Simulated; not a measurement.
# A two-dimensional sheet of GaP of the honeycomb type: a line through an energy map

How does the energy of a two-dimensional sheet of GaP of the honeycomb type (2 atoms in the cell) vary with lattice constant a of the sheet (both vectors scaled alike), at buckling: height of Ga1 above P2 = 0.857 Å?

Method: DFT PBE, scalar-relativistic, plane waves, PAW.

29 further runs of the same task are left out: 29 set aside as unsound or not needed.

**1. The system as given**

The structure is trigonal, space group P3m1 (No. 156). The conventional cell has a = 3.702 Å, b = 3.702 Å, c = 28.000 Å, α = 90.00°, β = 90.00°, γ = 120.00°. Around Ga (site symmetry 3m) lie 3 P at 2.30 Å. P (site symmetry 3m) is surrounded by 3 Ga at 2.30 Å.

As a file:

```cif
data_structure
_symmetry_space_group_name_H-M 'P3m1'
_symmetry_Int_Tables_number 156
_cell_length_a 3.7020
_cell_length_b 3.7020
_cell_length_c 28.0000
_cell_angle_alpha 90.000
_cell_angle_beta 90.000
_cell_angle_gamma 120.000
_cell_volume 332.32
loop_
_atom_site_label
_atom_site_type_symbol
_atom_site_symmetry_multiplicity
_atom_site_Wyckoff_symbol
_atom_site_fract_x
_atom_site_fract_y
_atom_site_fract_z
_atom_site_occupancy
Ga1 Ga 1 b 0.33333 0.66667 0.51530 1
P1 P 1 c 0.66667 0.33333 0.48470 1
```

This is the geometry of the first run shown, built on a cell relaxed beforehand with the same method.

**2. What is varied**

Atoms count from 1 in the order of the input.

The lattice constant and the buckling of a sheet are varied, nothing relaxed.

First coordinate, lattice constant a of the sheet (both vectors scaled alike): 8 values from 3.702 to 4.053 Å. Second coordinate, buckling: height of Ga1 above P2: 8 values from 0.000 to 1.000 Å.

Nothing else is relaxed. Points are written as (first, second).

**3. Grid point (3.702 Å, 0.857 Å)**

Along c the cell is not periodic, so the sheet has no images above or below.

input.yaml

```yaml
crystal:
  lattice:
    - [3.702, 0.0, 0.0]
    - [-1.851, 3.2060260448, 0.0]
    - [0.0, 0.0, 28.0]
  atoms:
    - { symbol: Ga, position: [0.3333333333, 0.6666666667, 0.5153035714] }
    - { symbol: P, position: [0.6666666667, 0.3333333333, 0.4846964286] }
  periodic: [true, true, false]
basis:
  ecutwfc: 420
kpoints:
  mp_grid: { grid: [9, 9, 1] }
hamiltonian:
  xc: pbe
scf:
  occupations: { method: gaussian, width: 0.02 }
output:
  forces: true
  stress: true
  eigenvalues: true
```

The run is started by

```sh
$ dft run input.yaml --threads 1 --pin off --max-ram 3072MiB --backend cpu --events-out ev --progress --plain --runs-dir out
```

Log, cut to the lines that bear on the results:

```text
Warning: RAYON_NUM_THREADS=1 ignored (pool sized by the plan → 1); use --threads N
[...]
Pseudopotentials: kind: paw
Pseudopotential: Ga, paw, valence charge 13, recommended cutoff 420 eV (normal), Ga.paw
Pseudopotential: P, paw, valence charge 5, recommended cutoff 420 eV (normal), P.paw
Functional definition: PBE
[...]
Crystal: 2 atoms, lattice volume = 332.324 Å³
Basis set: ecut = 420 eV, 6525 PW (Γ), exchange–correlation on 50×50×384 points (8 copies of the dense FFT grid, shifted against one another)
Bands: 13, of which v1, the nominal top of the filled ones, is band 9 counted from 1 (8 counted from 0)
Symmetry: 6 space group operations
Space group: P3m1 (ITA 156), of the structure as read, at distance tolerance 6.9e-5 Å
k-points: 12 of 81 (time reversal used)
[...]
SCF iter   1: F=—  HF=-4538.360182 eV  |F-HF|=—  |Δ(HF+E_count)|=         —  Δρ=9.61e-4  dr2=6.93e-3  ethr=1.77e-3  ⟨swp⟩=10.6  Hψ=1365  notcnv=0
[...]
SCF iter   8: F=-4538.362371 eV  HF=-4538.362371 eV  |F-HF|=1.92e-9  |Δ(HF+E_count)|=   1.26e-7  Δρ=9.64e-7  dr2=4.41e-9  ethr=5.56e-10  ⟨swp⟩=13.2  Hψ=1053  notcnv=0
[...]
SCF converged after 8 iterations
Free energy (F): -4538.362371 eV
[...]
E sigma→0 (E₀):  -4538.362371 eV
Fermi energy:    -3.903225 eV
[...]
--- Forces (eV/Å), atoms counted from 1 ---
  atom   1  Ga    -0.00000000    -0.00000000    -1.17514412
  atom   2  P      0.00000000    -0.00000000     1.17512450
[...]
--- 2D stress c σ (N/m, compression-positive) ---
        2.595743      -0.000000       0.000000
       -0.000000       2.595743       0.000000
        0.000000       0.000000       0.000000
  P = ½ c Tr σ = 2.5957 N/m
--- Band table (eV; the first three rows and the last of 12) ---
  k-point 0: bands = ["-19.0346", "-18.9542", "-18.9542", "-18.8485", "-18.8485", "-15.9329", "-8.1310", "-4.3085", "-4.3085", "-2.9397", "-1.1458 (-1.1469°)", "-0.5690", "0.0741"]
[...]
  ° read free of the cell's end (the report's vacuum.weakly_bound_levels)
```

Run time: 6.9 s. Hardware: 1 thread of Intel Xeon Platinum 8259CL at 2.50GHz (Skylake/Cascade Lake), shared host; peak memory 0.48 GiB.

From the log: gap on the mesh 0.81 eV; ionisation potential 3.53 eV (top face), 5.09 eV (bottom face); electron affinity 2.72 eV (top face), 4.28 eV (bottom face).

**4. Point (3.753 Å, 0.857 Å)**

input.yaml, as its differences from that of step 3:

```diff
@@ -2,4 +2,4 @@
   lattice:
-    - [3.702, 0.0, 0.0]
-    - [-1.851, 3.2060260448, 0.0]
+    - [3.753, 0.0, 0.0]
+    - [-1.8765, 3.2501933404, 0.0]
     - [0.0, 0.0, 28.0]
```

The run is started by

```sh
$ dft run input.yaml --threads 1 --pin off --max-ram 3072MiB --backend cpu --events-out ev --progress --plain --runs-dir out
```

Log:

```text
[... 33 lines left out ...]
SCF 1 converged in 8 iterations: F = -4538.401995 eV  dr2 = 6.96e-9
SCF converged after 8 iterations
Free energy (F): -4538.401995 eV
Harris-Foulkes:  -4538.401995 eV  (|F-HF|=5.24e-10)
Internal energy: -4538.401995 eV  (E = F + TS)
E sigma→0 (E₀):  -4538.401995 eV
Fermi energy:    -3.986927 eV
--- Per-component energies (eV) ---
  E_band       = -262.099944
  E_kinetic    = 183.565041
  E_local      = -17255.298304  (includes V_loc(G=0)·N_el)
  E_nonlocal   = 457.863111
  E_hartree    = 8442.437215
  E_xc         = -129.225530
  E_vxc        = -116.734653  (∫ρ·V_xc dr)
  E_paw        = -2556.813295  (= ΣΔE_a)
  E_vpaw       = -416.373050  (= ΣTr[D̂ρ^β])
  E_aug_tail   = -0.000113  (compensation charges beyond the density's cutoff)
  E_ewald      = 6319.069881
  E_smearing   = -0.000000  (= −TS)
  E_closure    = 0.000000  (closes the sum)
  Σ components = -4538.401995   (vs F -4538.401995, Δ=0.00e0)
--- Forces (eV/Å), atoms counted from 1 ---
  atom   1  Ga    -0.00000000     0.00000000    -1.30722185
  atom   2  P      0.00000000     0.00000000     1.30719421
  max |Σ_I F_I| component: 2.76e-5 eV/Å
--- 2D stress c σ (N/m, compression-positive) ---
        1.294406       0.000000       0.000000
        0.000000       1.294406       0.000000
        0.000000       0.000000       0.000000
  P = ½ c Tr σ = 1.2944 N/m
--- Band table (eV; the first three rows and the last of 12) ---
  k-point 0: bands = ["-19.0727", "-18.9958", "-18.9958", "-18.8930", "-18.8930", "-15.8098", "-8.0812", "-4.4376", "-4.4376", "-2.9590", "-1.4092 (-1.4094°)", "-0.5978", "0.0779"]
  k-point 1: bands = ["-19.0698", "-19.0012", "-18.9953", "-18.8952", "-18.8875", "-15.6646", "-8.0127", "-5.4505", "-4.6896", "-2.8063", "-0.8677 (-0.8700°)", "-0.3760", "0.2280"]
  k-point 2: bands = ["-19.0678", "-19.0100", "-18.9947", "-18.9006", "-18.8730", "-15.2428", "-8.1859", "-6.6502", "-5.2075", "-2.6473", "-1.0385 (-1.0385°)", "-0.0479", "0.6382"]
  k-point 11: bands = ["-19.0794", "-19.0042", "-19.0008", "-18.8966", "-18.8582", "-13.4826", "-10.5913", "-7.9987", "-5.2936", "-3.5267", "-0.1759", "1.9171", "2.7582"]
  ° read free of the cell's end (the report's vacuum.weakly_bound_levels)
```

It took 7.1 s on 1 thread of Intel Xeon Platinum 8259CL at 2.50GHz (Skylake/Cascade Lake), shared host; peak memory 0.51 GiB.

Read from this run: gap on the mesh 0.90 eV; ionisation potential 3.67 eV (top face), 5.21 eV (bottom face); electron affinity 2.77 eV (top face), 4.30 eV (bottom face).

**5. Point (3.803 Å, 0.857 Å)**

input.yaml, as its differences from that of step 4:

```diff
@@ -2,4 +2,4 @@
   lattice:
-    - [3.753, 0.0, 0.0]
-    - [-1.8765, 3.2501933404, 0.0]
+    - [3.803, 0.0, 0.0]
+    - [-1.9015, 3.2934946106, 0.0]
     - [0.0, 0.0, 28.0]
```

The run is started by

```sh
$ dft run input.yaml --threads 1 --pin off --max-ram 3072MiB --backend cpu --events-out ev --progress --plain --runs-dir out
```

Log:

```text
Warning: RAYON_NUM_THREADS=1 ignored (pool sized by the plan → 1); use --threads N
Engine: dft, x86_64-unknown-linux-gnu
[... 4 set-up lines as earlier in the session ...]
  parameter kappa = 0.804
  parameter beta = 0.06672455060314922
  exchange = pbe_x(kappa = kappa, mu = beta*pi^2/3)
  correlation = pbe_c(beta = beta)
Crystal: 2 atoms, lattice volume = 350.704 Å³
Basis set: ecut = 420 eV, 6873 PW (Γ), exchange–correlation on 54×54×384 points (8 copies of the dense FFT grid, shifted against one another)
Bands: 13, of which v1, the nominal top of the filled ones, is band 9 counted from 1 (8 counted from 0)
[... 1 set-up line as earlier in the session ...]
Space group: P3m1 (ITA 156), of the structure as read, at distance tolerance 7.1e-5 Å
k-points: 12 of 81 (time reversal used)
Non-local potential: Ga, projectors of the file, l = 0: 2, l = 1: 2, l = 2: 3, l = 3: 1
Non-local potential: P, projectors of the file, l = 0: 2, l = 1: 2, l = 2: 2
PAW form: soft (Blöchl's): semilocal exchange-correlation on the pseudo side does not see the compensation charge
PAW one-centre angular grid: Ga, 590 points (default); XC on 64 Gauss nodes
PAW one-centre angular grid: P, 110 points (default); XC on 64 Gauss nodes
Initial density: superposition of atomic densities (neutral atoms: chi_scale 0, normalization atom), corrected by the library's trained network
Initial wavefunctions: pseudopotential atomic-orbital guess
Functional: x = pbe(κ = 0.804, μ = 0.2195149727645171), c = pbe(β = 0.06672455060314922)
SCF iter   1: F=—  HF=-4538.414083 eV  |F-HF|=—  |Δ(HF+E_count)|=         —  Δρ=8.46e-4  dr2=6.39e-3  ethr=1.77e-3  ⟨swp⟩=9.7  Hψ=1323  notcnv=0
preconditioner: auto → none  [insulator: Δε(μ)=1.006 eV  Ē_g=13.982 eV  σ=0.020 eV  W_gap=1.00  n_scr=14 (ndim 8)  ℏωp=8.4 eV  f_vac=0.813  D(μ)=0.00/eV (n_scr^D=0)  ε∞_Penn≈1.4]
SCF iter   2: F=—  HF=-4538.416091 eV  |F-HF|=—  |Δ(HF+E_count)|=   2.01e-3  Δρ=7.04e-4  dr2=9.73e-3  ethr=3.55e-5  ⟨swp⟩=4.2  Hψ=493  notcnv=0
SCF iter   3: F=—  HF=-4538.416210 eV  |F-HF|=—  |Δ(HF+E_count)|=   1.18e-4  Δρ=4.80e-4  dr2=5.40e-3  ethr=3.55e-5  ⟨swp⟩=4.4  Hψ=347  notcnv=0
SCF iter   4: F=—  HF=-4538.416369 eV  |F-HF|=—  |Δ(HF+E_count)|=   1.60e-4  Δρ=2.13e-4  dr2=8.92e-4  ethr=3.00e-5  ⟨swp⟩=3.8  Hψ=246  notcnv=0
SCF iter   5: F=—  HF=-4538.416752 eV  |F-HF|=—  |Δ(HF+E_count)|=   3.83e-4  Δρ=6.56e-5  dr2=5.52e-5  ethr=4.96e-6  ⟨swp⟩=4.4  Hψ=308  notcnv=0
SCF iter   6: F=—  HF=-4538.416846 eV  |F-HF|=—  |Δ(HF+E_count)|=   9.46e-5  Δρ=1.31e-5  dr2=1.74e-6  ethr=3.07e-7  ⟨swp⟩=3.8  Hψ=392  notcnv=0
SCF iter   7: F=—  HF=-4538.416850 eV  |F-HF|=—  |Δ(HF+E_count)|=   4.19e-6  Δρ=7.22e-6  dr2=1.10e-7  ethr=9.69e-9  ⟨swp⟩=3.2  Hψ=358  notcnv=0
iter 8 met the thresholds in force, and the SCF goes on: an eigenvalue changes by 13.51 meV, over its tolerance of 10.00 meV (output.eigenvalues, Limitations)
SCF iter   8: F=-4538.416850 eV  HF=-4538.416850 eV  |F-HF|=5.45e-9  |Δ(HF+E_count)|=   5.93e-8  Δρ=1.64e-6  dr2=4.32e-9  ethr=5.56e-10  ⟨swp⟩=12.6  Hψ=976  notcnv=0
SCF iter   9: F=-4538.416850 eV  HF=-4538.416850 eV  |F-HF|=4.24e-9  |Δ(HF+E_count)|=   6.32e-9  Δρ=4.34e-7  dr2=2.69e-10  ethr=2.40e-11  ⟨swp⟩=4.7  Hψ=667  notcnv=0
SCF 1 converged in 9 iterations: F = -4538.416850 eV  dr2 = 2.69e-10
SCF converged after 9 iterations
an eigenvalue changed by more than its tolerance at an iteration that met the thresholds in force, so the SCF went on 1 time: the last check found none over its tolerance
Free energy (F): -4538.416850 eV
Harris-Foulkes:  -4538.416850 eV  (|F-HF|=4.24e-9)
Internal energy: -4538.416850 eV  (E = F + TS)
E sigma→0 (E₀):  -4538.416850 eV
Fermi energy:    -4.063351 eV
--- Per-component energies (eV) ---
  E_band       = -262.450588
  E_kinetic    = 182.702954
  E_local      = -16876.641997  (includes V_loc(G=0)·N_el)
  E_nonlocal   = 457.819426
  E_hartree    = 8253.247126
  E_xc         = -128.792090
  E_vxc        = -116.160412  (∫ρ·V_xc dr)
  E_paw        = -2556.952091  (= ΣΔE_a)
  E_vpaw       = -416.664139  (= ΣTr[D̂ρ^β])
  E_aug_tail   = -0.000111  (compensation charges beyond the density's cutoff)
  E_ewald      = 6130.199932
  E_smearing   = -0.000000  (= −TS)
  E_closure    = -0.000000  (closes the sum)
  Σ components = -4538.416850   (vs F -4538.416850, Δ=0.00e0)
--- Forces (eV/Å), atoms counted from 1 ---
  atom   1  Ga    -0.00000000    -0.00000000    -1.40983597
  atom   2  P      0.00000000     0.00000000     1.40982758
  max |Σ_I F_I| component: 8.39e-6 eV/Å
--- 2D stress c σ (N/m, compression-positive) ---
        0.190211       0.000000       0.000000
        0.000000       0.190211       0.000000
        0.000000       0.000000       0.000000
  P = ½ c Tr σ = 0.1902 N/m
--- Band table (eV; the first three rows and the last of 12) ---
  k-point 0: bands = ["-19.1105", "-19.0366", "-19.0366", "-18.9356", "-18.9356", "-15.6925", "-8.0378", "-4.5527", "-4.5527", "-2.9971", "-1.6543 (-1.6544°)", "-0.5997", "0.0874"]
  k-point 1: bands = ["-19.1074", "-19.0418", "-19.0364", "-18.9377", "-18.9305", "-15.5536", "-7.9883", "-5.5324", "-4.7904", "-2.8226", "-1.0746 (-1.0750°)", "-0.4121", "0.2153"]
  k-point 2: bands = ["-19.1033", "-19.0516", "-19.0363", "-18.9430", "-18.9172", "-15.1512", "-8.2355", "-6.6169", "-5.2823", "-2.6869", "-1.1790 (-1.1790°)", "-0.0650", "0.6048"]
  k-point 11: bands = ["-19.1086", "-19.0482", "-19.0452", "-18.9404", "-18.9030", "-13.5058", "-10.5578", "-7.9306", "-5.3073", "-3.5739", "-0.1963", "1.8260", "2.4921"]
  ° read free of the cell's end (the report's vacuum.weakly_bound_levels)
```

It took 8.1 s on 1 thread of Intel Xeon Platinum 8259CL at 2.50GHz (Skylake/Cascade Lake), shared host; peak memory 0.51 GiB.

From the log: gap on the mesh 0.98 eV; ionisation potential 3.80 eV (top face), 5.31 eV (bottom face); electron affinity 2.82 eV (top face), 4.33 eV (bottom face).

**6. The run at (3.853 Å, 0.857 Å)**

input.yaml, as its differences from that of step 5:

```diff
@@ -2,4 +2,4 @@
   lattice:
-    - [3.803, 0.0, 0.0]
-    - [-1.9015, 3.2934946106, 0.0]
+    - [3.853, 0.0, 0.0]
+    - [-1.9265, 3.3367958808, 0.0]
     - [0.0, 0.0, 28.0]
```

The run is started by

```sh
$ dft run input.yaml --threads 1 --pin off --max-ram 3072MiB --backend cpu --events-out ev --progress --plain --runs-dir out
```

Log, cut to the lines that bear on the results:

```text
Warning: RAYON_NUM_THREADS=1 ignored (pool sized by the plan → 1); use --threads N
[...]
[... 4 set-up lines as earlier in the session ...]
[...]
Crystal: 2 atoms, lattice volume = 359.987 Å³
Basis set: ecut = 420 eV, 7053 PW (Γ), exchange–correlation on 54×54×384 points (8 copies of the dense FFT grid, shifted against one another)
Bands: 13, of which v1, the nominal top of the filled ones, is band 9 counted from 1 (8 counted from 0)
[... 2 set-up lines as earlier in the session ...]
k-points: 12 of 81 (time reversal used)
[...]
SCF converged after 9 iterations
an eigenvalue changed by more than its tolerance at an iteration that met the thresholds in force, so the SCF went on 1 time: the last check found none over its tolerance
Free energy (F): -4538.410659 eV
[...]
E sigma→0 (E₀):  -4538.410659 eV
Fermi energy:    -4.137511 eV
[...]
--- Forces (eV/Å), atoms counted from 1 ---
  atom   1  Ga     0.00000000    -0.00000000    -1.48908337
  atom   2  P      0.00000000     0.00000000     1.48906346
[...]
--- 2D stress c σ (N/m, compression-positive) ---
       -0.762069       0.000000       0.000000
        0.000000      -0.762069       0.000000
        0.000000       0.000000       0.000000
  P = ½ c Tr σ = -0.7621 N/m
--- Band table (eV; the first three rows and the last of 12) ---
  k-point 0: bands = ["-19.1479", "-19.0769", "-19.0769", "-18.9767", "-18.9767", "-15.5783", "-7.9999", "-4.6568", "-4.6568", "-3.0603", "-1.8654 (-1.8655°)", "-0.5973", "0.0973"]
[...]
  ° read free of the cell's end (the report's vacuum.weakly_bound_levels)
```

Wall time 8 s (1 thread of Intel Xeon Platinum 8259CL at 2.50GHz (Skylake/Cascade Lake), shared host); peak memory 0.51 GiB.

This gives gap on the mesh 1.04 eV; ionisation potential 3.91 eV (top face), 5.40 eV (bottom face); electron affinity 2.87 eV (top face), 4.36 eV (bottom face).

**7. Grid point (3.903 Å, 0.857 Å)**

input.yaml, as its differences from that of step 6:

```diff
@@ -2,4 +2,4 @@
   lattice:
-    - [3.853, 0.0, 0.0]
-    - [-1.9265, 3.3367958808, 0.0]
+    - [3.903, 0.0, 0.0]
+    - [-1.9515, 3.380097151, 0.0]
     - [0.0, 0.0, 28.0]
@@ -21 +21,5 @@
   eigenvalues: true
+  write_density: true
+  write_potential: true
+  elf: true
+  volumetric_format: npy
```

The run is started by

```sh
$ dft run input.yaml --threads 1 --pin off --max-ram 3072MiB --backend cpu --events-out ev --progress --plain --runs-dir out
```

Log, cut to the lines that bear on the results:

```text
[...]
SCF converged after 8 iterations
Free energy (F): -4538.385878 eV
[...]
E sigma→0 (E₀):  -4538.385878 eV
Fermi energy:    -4.205292 eV
[...]
--- Forces (eV/Å), atoms counted from 1 ---
  atom   1  Ga    -0.00000000    -0.00000000    -1.54791693
  atom   2  P      0.00000000     0.00000000     1.54785056
[...]
--- 2D stress c σ (N/m, compression-positive) ---
       -1.578857       0.000000       0.000000
        0.000000      -1.578857       0.000000
        0.000000       0.000000       0.000000
  P = ½ c Tr σ = -1.5789 N/m
--- Band table (eV; the first three rows and the last of 12) ---
  k-point 0: bands = ["-19.1847", "-19.1165", "-19.1165", "-19.0164", "-19.0164", "-15.4671", "-7.9676", "-4.7508", "-4.7508", "-3.1540", "-2.0324 (-2.0324°)", "-0.5914", "0.1082"]
[...]
  ° read free of the cell's end (the report's vacuum.weakly_bound_levels)
```

Wall time 9.7 s (1 thread of Intel Xeon Platinum 8259CL at 2.50GHz (Skylake/Cascade Lake), shared host); peak memory 0.52 GiB.

From the log: gap on the mesh 1.09 eV; ionisation potential 4.02 eV (top face), 5.48 eV (bottom face); electron affinity 2.93 eV (top face), 4.39 eV (bottom face).

Plane-averaged electrostatic potential energy of an electron across the slab, counted from the valence-band top:

z (Å), V (eV) and a bar:
```
     7.58       5.48 ##############################
     7.88       5.48 ##############################
     8.17       5.48 ##############################
     8.46       5.48 ##############################
     8.75       5.48 ##############################
     9.04       5.48 ##############################
     9.33       5.48 ##############################
     9.62       5.48 ##############################
     9.92       5.48 ##############################
    10.21       5.48 ##############################
    10.50       5.48 ##############################
    10.79       5.47 ##############################
    11.08       5.46 ##############################
    11.38       5.42 ##############################
    11.67       5.34 ##############################
    11.96       5.15 #############################
    12.25       4.70 ############################
    12.54       3.68 ##########################
    12.83       1.33 ######################
    13.12      -3.08 #############
    13.42      -7.09 ####
    13.71      -9.26 
    14.00      -8.44 ##
    14.29      -5.59 #######
    14.58      -3.55 ############
    14.88      -1.83 ###############
    15.17       0.37 ####################
    15.46       2.35 ########################
    15.75       3.24 #########################
    16.04       3.65 ##########################
    16.33       3.85 ###########################
    16.62       3.94 ###########################
    16.92       3.98 ###########################
    17.21       4.00 ###########################
    17.50       4.01 ###########################
    17.79       4.01 ###########################
    18.08       4.02 ###########################
    18.38       4.02 ###########################
    18.67       4.02 ###########################
    18.96       4.02 ###########################
    19.25       4.02 ###########################
    19.54       4.02 ###########################
    19.83       4.02 ###########################
    20.12       4.02 ###########################
    20.42       4.02 ###########################
```

Density in a lattice plane of the grid's cell (edges 3.90 and 28.00 Å, at 0.333 of the third edge), which holds P.

Ten even steps from '0' (0.00 e/Å³) to '9' (0.67 e/Å³):
```
000000
000000
000000
000000
000000
000000
000000
000000
000000
424969
000363
000000
000000
000000
000000
000000
000000
000000
000000
000000
```
Columns run along the first of these edges and rows up along the second, over one cell in 6 and 20 even steps from the bottom left corner. Atoms in the plane (fractional): P at (0.67, 0.48).

ELF in the same plane.

Values, 12 rows by 6 columns:
```
0.00 0.00 0.00 0.00 0.00 0.00
0.00 0.00 0.00 0.00 0.00 0.00
0.00 0.00 0.00 0.00 0.00 0.00
0.00 0.00 0.00 0.00 0.00 0.00
0.09 0.09 0.09 0.09 0.10 0.09
0.61 0.26 0.60 0.80 0.11 0.78
0.09 0.01 0.10 0.47 0.61 0.47
0.00 0.00 0.00 0.00 0.00 0.00
0.00 0.00 0.00 0.00 0.00 0.00
0.00 0.00 0.00 0.00 0.00 0.00
0.00 0.00 0.00 0.00 0.00 0.00
0.00 0.00 0.00 0.00 0.00 0.00
```
Columns run along the first of these edges and rows up along the second, over one cell in 6 and 12 even steps from the bottom left corner. Atoms in the plane (fractional): P at (0.67, 0.48).

Both are smooth fields of the valence electrons: close to the nuclei they are not physical.

Maxima of ELF outside the ion cores: 0.92 beside P, off the lines to its neighbours, 1.0 Å from P; 0.89 on the P–Ga line, 0.8 Å from P.

(Continued in part 2 of 2.)
